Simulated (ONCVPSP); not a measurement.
**Ba, ONCV: a sweep of the debl of the d channel**

Aim: generate and test one potential in full, then change the debl of the d channel and see what happens to hardness, ghosts and transferability.

Program: ONCVPSP 4.0.1. Reference atom: PBE, scalar-relativistic, spherical and spin-unpolarised. All values are calculated.

1 further run of the same task is left out (it didn't finish).

## 1. Settings

The settings as typed:

* element: barium (Ba, Z = 56)
* type: optimised norm-conserving Vanderbilt (ONCV)
* frozen core: [Xe]
* valence charge: 2
* reference configuration: 6s0.5 (charge +1.5)
* partial waves: 6s: rc 3.95 bohr, ncon 4, nbas 7, qcut 1.5 1/bohr, 2 projectors, debl 3.5 Ha; p scattering state at 0.02 Ha: rc 3.50 bohr, ncon 4, nbas 8, qcut 2.3 1/bohr, 2 projectors, debl 1.8 Ha; d scattering state at 0.23 Ha: rc 3.70 bohr, ncon 4, nbas 8, qcut 2.9 1/bohr, 2 projectors, debl 3.4 Ha
* local potential: polynomial inside 3.35 bohr (lpopt 5, dvloc0 0 Ha)
* core correction: not asked for

An earlier all-electron run gives the scale for the radii.

All-electron outer shells of the reference configuration (PBE, scalar-relativistic, ld1.x):

| shell | level (eV) | outermost node (bohr) | outermost maximum (bohr) |
| --- | --- | --- | --- |
| 6s | -9.96 | 1.94 | 3.71 |
| 5d | -9.91 | 1.00 | 2.34 |
| 6p | -7.06 | 2.29 | 4.59 |

## 2. Generation of the first potential

File Ba.dat:

```
# ATOM AND REFERENCE CONFIGURATION
# atsym  z   nc   nv     iexc    psfile
  Ba 56.00   11    1        4      upf
#
#   n    l    f
    1    0    2.00
    2    0    2.00
    2    1    6.00
    3    0    2.00
    3    1    6.00
    3    2   10.00
    4    0    2.00
    4    1    6.00
    4    2   10.00
    5    0    2.00
    5    1    6.00
    6    0    0.50
#
# PSEUDOPOTENTIAL AND OPTIMIZATION
# lmax
    2
#
#   l,   rc,      ep,       ncon, nbas, qcut
    0    3.95    0.00    4    7    1.50
    1    3.50    0.02    4    8    2.30
    2    3.70    0.23    4    8    2.90
#
# LOCAL POTENTIAL
# lloc, lpopt,  rc(5),   dvloc0
    4    5    3.35    0.00
#
# VANDERBILT-KLEINMAN-BYLANDER PROJECTORs
# l, nproj, debl
    0    2    3.50
    1    2    1.80
    2    2    3.40
#
# MODEL CORE CHARGE
# icmod, fcfact, rcfact
    0    0.00    0.00
#
# LOG DERIVATIVE ANALYSIS
# epsh1, epsh2, depsh
   -2.00    5.00    0.02
#
# OUTPUT GRID
# rlmax, drl
    6.00    0.01
#
# TEST CONFIGURATIONS
# ncnf
    4
# nvcnf
#   n    l    f
    1
    6    0    2.00
#
    1
    6    0    1.00
#
    1
    6    0    1.50
#
    2
    6    0    0.00
    6    1    1.00
#
```

Launch:

```sh
$ oncvpsp.x < Ba.dat > Ba.out
```

The output, Ba.out (without the consistency checks and plot data):

```text
ONCVPSP  (Optimized Norm-Conservinng Vanderbilt PSeudopotential)
scalar-relativistic version 4.0.1

#   n    l    f        energy (Ha)
    1    0    2.00    -1.3696247E+03
    2    0    2.00    -2.1676147E+02
    2    1    6.00    -1.9440005E+02
    3    0    2.00    -4.6016688E+01
    3    1    6.00    -3.8848865E+01
    3    2   10.00    -2.8441838E+01
    4    0    2.00    -9.2937215E+00
    4    1    6.00    -6.9819127E+00
    4    2   10.00    -3.6257642E+00
    5    0    2.00    -1.5637267E+00
    5    1    6.00    -1.0117542E+00
    6    0    0.50    -3.6618725E-01

Reference configufation results
  iterations    25
  all-electron total energy (Ha)   -8.13520667D+03

Begin loop to  construct optimized pseudo wave functions
and semi-local pseudopoentials for all angular momenta

   Wellstate for l =  0  n = 11
     eigenvalue =   3.1338
     asymptotic potential =   3.6338
     half-point radius =  6.9809

Calculating optimized projector #   1

 for l=   0

    Fraction of norm inside rc  0.475268
    Optimizing pswf for qcut=   1.50 a_B^-1,  ecut=   1.12 Ha
    Residual kinetic energy error=  3.37D-03 Ha

    Energy error per electron        Cutoff
         Ha          eV             Ha
         0.01000     0.27211        0.77
         0.00100     0.02721        2.23
         0.00010     0.00272        6.26
         0.00001     0.00027        7.63

Calculating optimized projector #   2

 for l=   0

    Fraction of norm inside rc  0.133539
    Optimizing pswf for qcut=   1.50 a_B^-1,  ecut=   1.12 Ha
    Residual kinetic energy error=  7.95D-01 Ha

    Energy error per electron        Cutoff
         Ha          eV             Ha
         0.01000     0.27211        8.77
         0.00100     0.02721       11.10
         0.00010     0.00272       13.69
         0.00001     0.00027       18.75

WARNING wellstate: moderately localized bound state found for n= 6 l=  1
WARNING scattering state with energy  0.05000000
WARNING will be used for the first projector

   Wellstate for l =  1  n =  7
     eigenvalue =   0.0500
     asymptotic potential =   0.5500
     half-point radius =  9.3483

   Wellstate for l =  1  n =  9
     eigenvalue =   1.8500
     asymptotic potential =   2.3500
     half-point radius =  6.3751

Calculating optimized projector #   1

 for l=   1

    Fraction of norm inside rc  0.165800
    Optimizing pswf for qcut=   2.30 a_B^-1,  ecut=   2.64 Ha
    Residual kinetic energy error=  8.39D-04 Ha

    Energy error per electron        Cutoff
         Ha          eV             Ha
         0.01000     0.27211        1.09
         0.00100     0.02721        1.95
         0.00010     0.00272       15.29
         0.00001     0.00027       18.31

Calculating optimized projector #   2

 for l=   1

    Fraction of norm inside rc  0.143544
    Optimizing pswf for qcut=   2.30 a_B^-1,  ecut=   2.64 Ha
    Residual kinetic energy error=  9.00D-02 Ha

    Energy error per electron        Cutoff
         Ha          eV             Ha
         0.01000     0.27211        6.43
         0.00100     0.02721       20.55
         0.00010     0.00272       24.03
         0.00001     0.00027       35.35

WARNING wellstate: localized bound state found for n= 5 l= 2
WARNING this state with energy -0.36428310
WARNING will be used for the first projector

   Wellstate for l =  2  n = 10
     eigenvalue =   3.0357
     asymptotic potential =   3.5357
     half-point radius =  6.6058

Calculating optimized projector #   1

 for l=   2

    Fraction of norm inside rc  0.776278
    Optimizing pswf for qcut=   2.90 a_B^-1,  ecut=   4.19 Ha
    Residual kinetic energy error=  5.10D-04 Ha

    Energy error per electron        Cutoff
         Ha          eV             Ha
         0.01000     0.27211        2.96
         0.00100     0.02721        3.97
         0.00010     0.00272       10.35
         0.00001     0.00027       16.87

Calculating optimized projector #   2

 for l=   2

    Fraction of norm inside rc  0.159017
    Optimizing pswf for qcut=   2.90 a_B^-1,  ecut=   4.19 Ha
    Residual kinetic energy error=  8.22D-02 Ha

    Energy error per electron        Cutoff
         Ha          eV             Ha
         0.01000     0.27211       19.19
         0.00100     0.02721       23.28
         0.00010     0.00272       31.49
         0.00001     0.00027       50.74

Construct Vanderbilt / Kleinmman-Bylander projectors

B matrix Hermiticity error, ll=   0
   1   2    6.5134E-05

  Orthonormal projector coefficients  4.1010E+00  7.9651E-01

B matrix Hermiticity error, ll=   1
   1   2   -4.8913E-05

  Orthonormal projector coefficients  2.6481E+00  7.4179E-01

B matrix Hermiticity error, ll=   2
   1   2    1.0198E-04

  Orthonormal projector coefficients  3.3163E+00 -2.1012E-01

Pseudoatom total energy   -0.197760

Diagnostic tests using Vanderbilt-Kleinman-Bylander pseudopotentials
  1 or more projectors used as specified by nproj input data

   l    rcore       rmatch      e in        delta e   norm test  slope test

   0   3.9700142   4.0905525  -0.3661873  -0.0000002   1.0000053   1.0000111
   0   3.9700142   4.0905525   3.1338127   0.0000386   1.0000358   1.0000358

   1   3.5013415   3.6076498   0.0500000   0.0000018   1.0000411   1.0000411
   1   3.5013415   3.6076498   1.8500000   0.0000192   0.9995494   0.9995494

   2   3.7171858   3.8300477  -0.3642831  -0.0000004   0.9999434   0.9999456
   2   3.7171858   3.8300477   3.0357169   0.0170740   1.0648501   1.0648501

 Testing for bound ghosts
   n   l    E NL Schr. Eq   E Basis Diag.   E Cutoff

   1   0       -0.366187       -0.366134     11.87

   2   1       -0.262815       -0.260546     24.58

   3   2       -0.364283       -0.364262     24.97

 Testing for highly-localized positive-energy ghosts
       l    <radius>/rc     E Basis Diag.   E Cutoff

       0        0.932543        2.081959     11.87  WARNING - GHOST(+)

       1        0.358469        1.790679     24.58  WARNING - GHOST(+)

       2        0.445502        3.046184     24.97  WARNING - GHOST(+)

Test configuration 0

   n   l     f        eae           eps        diff
   1   0  2.0000-1369.62468307
   2   0  2.0000 -216.76146862
   2   1  6.0000 -194.40005459
   3   0  2.0000  -46.01668784
   3   1  6.0000  -38.84886454
   3   2 10.0000  -28.44183767
   4   0  2.0000   -9.29372155
   4   1  6.0000   -6.98191269
   4   2 10.0000   -3.62576422
   5   0  2.0000   -1.56372674
   5   1  6.0000   -1.01175424
   6   0  0.5000   -0.36618725   -0.36618749   -2.41D-07

    Total energies and differences
      AE_ref= -8.13520667D+03  AE_tst= -8.13520667D+03  dif=  0.00D+00
      PS_ref= -1.97759857D-01  PS_tst= -1.97759857D-01  dif=  1.67D-16
      PSP excitation error= -1.67D-16

Test configuration 1

   n   l     f        eae           eps        diff
   1   0  2.0000-1369.29264064
   2   0  2.0000 -216.42985192
   2   1  6.0000 -194.06843521
   3   0  2.0000  -45.68531165
   3   1  6.0000  -38.51749017
   3   2 10.0000  -28.11043303
   4   0  2.0000   -8.96320065
   4   1  6.0000   -6.65153335
   4   2 10.0000   -3.29572544
   5   0  2.0000   -1.23751751
   5   1  6.0000   -0.68855370
   6   0  2.0000   -0.11870029   -0.12363589   -4.94D-03

    Total energies and differences
      AE_ref= -8.13520667D+03  AE_tst= -8.13556470D+03  dif= -3.58D-01
      PS_ref= -1.97759857D-01  PS_tst= -5.64614008D-01  dif= -3.67D-01
      PSP excitation error=  8.83D-03

Test configuration 2

   n   l     f        eae           eps        diff
   1   0  2.0000-1369.50398918
   2   0  2.0000 -216.64096746
   2   1  6.0000 -194.27955283
   3   0  2.0000  -45.89629567
   3   1  6.0000  -38.72847327
   3   2 10.0000  -28.32143240
   4   0  2.0000   -9.17372085
   4   1  6.0000   -6.86197691
   4   2 10.0000   -3.50598332
   5   0  2.0000   -1.44575548
   5   1  6.0000   -0.89524465
   6   0  1.0000   -0.27872394   -0.28567768   -6.95D-03

    Total energies and differences
      AE_ref= -8.13520667D+03  AE_tst= -8.13536764D+03  dif= -1.61D-01
      PS_ref= -1.97759857D-01  PS_tst= -3.61019373D-01  dif= -1.63D-01
      PSP excitation error=  2.30D-03

Test configuration 3

   n   l     f        eae           eps        diff
   1   0  2.0000-1369.39297433
   2   0  2.0000 -216.53009471
   2   1  6.0000 -194.16867885
   3   0  2.0000  -45.78550340
   3   1  6.0000  -38.61768157
   3   2 10.0000  -28.21063070
   4   0  2.0000   -9.06321213
   4   1  6.0000   -6.75151500
   4   2 10.0000   -3.39563435
   5   0  2.0000   -1.33665232
   5   1  6.0000   -0.78710384
   6   0  1.5000   -0.19627931   -0.20304953   -6.77D-03

    Total energies and differences
      AE_ref= -8.13520667D+03  AE_tst= -8.13548619D+03  dif= -2.80D-01
      PS_ref= -1.97759857D-01  PS_tst= -4.83142936D-01  dif= -2.85D-01
      PSP excitation error=  5.87D-03

Test configuration 4

psatom: WARNING lschvkbb convergence error n,l,iter=   2   1   2
ea(ii),et,emin,emax -3.298319E-01 -2.968487E-01 -2.968487E-01 -2.968487E-01
run_config: WARNING for fully non-local PS atom, stg. 2
 WARNING no output for configuration 5
```

Run time: 5.8 s. Hardware: 1 thread, shared host.

The projector energies used in the p channel were 0.050, 1.850 Ha; the program set a typed value aside. The projector energies used in the d channel were -0.364, 3.036 Ha; the program set a typed value aside.

All-electron and pseudo partial waves u(r) = r·R(r), from the program's wave files:

| r (bohr) | 6s AE | 6s PS |
| --- | --- | --- |
| 0.198 | -0.1209 | 0.0055 |
| 0.395 | 0.0992 | 0.0136 |
| 0.593 | 0.1663 | 0.0263 |
| 0.790 | -0.0149 | 0.0442 |
| 0.988 | -0.2004 | 0.0669 |
| 1.185 | -0.2908 | 0.0935 |
| 1.383 | -0.2860 | 0.1236 |
| 1.580 | -0.2139 | 0.1568 |
| 1.778 | -0.1033 | 0.1944 |
| 1.975 | 0.0210 | 0.2370 |
| 2.173 | 0.1444 | 0.2854 |
| 2.370 | 0.2558 | 0.3382 |
| 2.568 | 0.3516 | 0.3934 |
| 2.765 | 0.4290 | 0.4468 |
| 2.963 | 0.4888 | 0.4947 |
| 3.160 | 0.5318 | 0.5330 |
| 3.358 | 0.5600 | 0.5600 |
| 3.555 | 0.5750 | 0.5749 |
| 3.753 | 0.5789 | 0.5789 |
| 3.950 | 0.5737 | 0.5737 |
| 4.148 | 0.5610 | 0.5610 |
| 4.345 | 0.5426 | 0.5426 |
| 4.542 | 0.5198 | 0.5198 |
| 4.740 | 0.4938 | 0.4938 |
| 4.938 | 0.4657 | 0.4657 |
| 5.135 | 0.4366 | 0.4366 |

## 3. The configuration tests of the same run

1 test gave no usable energy difference (6s0 6p1).

Energies count from the reference configuration 6s0.5; the error is all-electron less pseudo.

| valence configuration | charge | ΔE all-electron (eV) | error AE − PS (meV) |
| --- | --- | --- | --- |
| 6s2 | 0 | -9.742 | +240 |
| 6s1 | +1 | -4.380 | +63 |
| 6s1.5 | +0.5 | -7.606 | +160 |

## 4. Scattering by logarithmic derivatives

Taken from the files of the generation run. The phase is arctan(r·R′/R) of the radial function R, unwrapped, with energies in Ha. A pole is an energy at which the radial function vanishes at the test radius. The pseudo phase is shifted by a multiple of π to meet the all-electron one at the reference energy. Levels narrower than the energy grid can be missing from the poles. 

| channel | radius (bohr) | reference (Ha) | poles AE | poles PS | window around the reference with phases within 0.05 rad (Ha) | largest difference near zero (rad) |
| --- | --- | --- | --- | --- | --- | --- |
| s | 4.02 | -0.37 | -1.56, 0.13, 2.17 | 0.07, 1.46, 2.36, 4.27 | -1.5 to 0.2 | 0.141 |
| p | 3.54 | 0.05 | -0.96, 0.95, 3.83 | 0.86, 3.76 | -0.1 to 1.8 | 0.101 |
| d | 3.76 | -0.36 | -0.18, 1.47, 4.07 | -0.10, 4.39 | -0.4 to -0.2 | 0.947 |

Phases (rad) along the scan:

| E (Ha) | d AE | d PS | s AE | s PS |
| --- | --- | --- | --- | --- |
| -1.98 | 1.397 | 1.415 | 1.396 | -1.743 |
| -1.62 | 1.369 | 1.393 | 1.330 | -1.776 |
| -1.26 | 1.320 | 1.358 | -1.821 | -1.834 |
| -0.90 | 1.208 | 1.278 | -1.964 | -1.978 |
| -0.54 | 0.400 | 0.645 | -2.881 | -2.905 |
| -0.18 | -1.575 | -1.521 | -4.503 | -4.511 |
| 0.18 | -1.978 | -1.667 | -4.733 | -4.784 |
| 0.54 | -3.988 | -1.740 | -4.900 | -5.665 |
| 0.90 | -4.540 | -1.818 | -5.775 | -7.667 |
| 1.26 | -4.667 | -1.944 | -7.581 | -7.810 |
| 1.62 | -4.743 | -2.250 | -7.758 | -7.892 |
| 1.98 | -4.830 | -3.262 | -7.827 | -8.610 |
| 2.34 | -5.076 | -4.164 | -7.877 | -10.989 |
| 2.70 | -7.252 | -4.430 | -7.934 | -11.071 |
| 3.06 | -7.690 | -4.540 | -8.053 | -11.195 |
| 3.42 | -7.780 | -4.604 | -9.242 | -12.473 |
| 3.78 | -7.826 | -4.649 | -10.774 | -13.964 |
| 4.14 | -7.861 | -4.686 | -10.901 | -14.102 |
| 4.50 | -7.896 | -4.726 | -10.950 | -14.217 |
| 4.86 | -7.945 | -4.788 | -10.981 | -16.157 |

## 5. Plane-wave cutoff and ghosts

Read off the output, the cutoffs (Ha) at which the residual kinetic energy of the hardest occupied pseudo-wave falls to 1 and 0.1 mHa per electron: 2.2 Ha and 6.3 Ha.

The program's own ghost test: no bound ghost flagged; GHOST(+) flagged for s at 56.7 eV, p at 48.7 eV, d at 82.9 eV.

Cutoff (Ha) at which the first wave of each channel reaches a given error (Ha per electron):

```
  error    s     p     d
1.0e-02  0.8   1.1   3.0
3.2e-03  1.2   1.5   3.5
1.0e-03  2.2   2.0   4.0
3.2e-04  4.8   9.5   4.6
1.0e-04  6.3  15.3  10.4
3.2e-05  6.9  16.7  15.5
1.0e-05  7.6  18.3  16.9
```

(Part 1 of 2 ends here.)
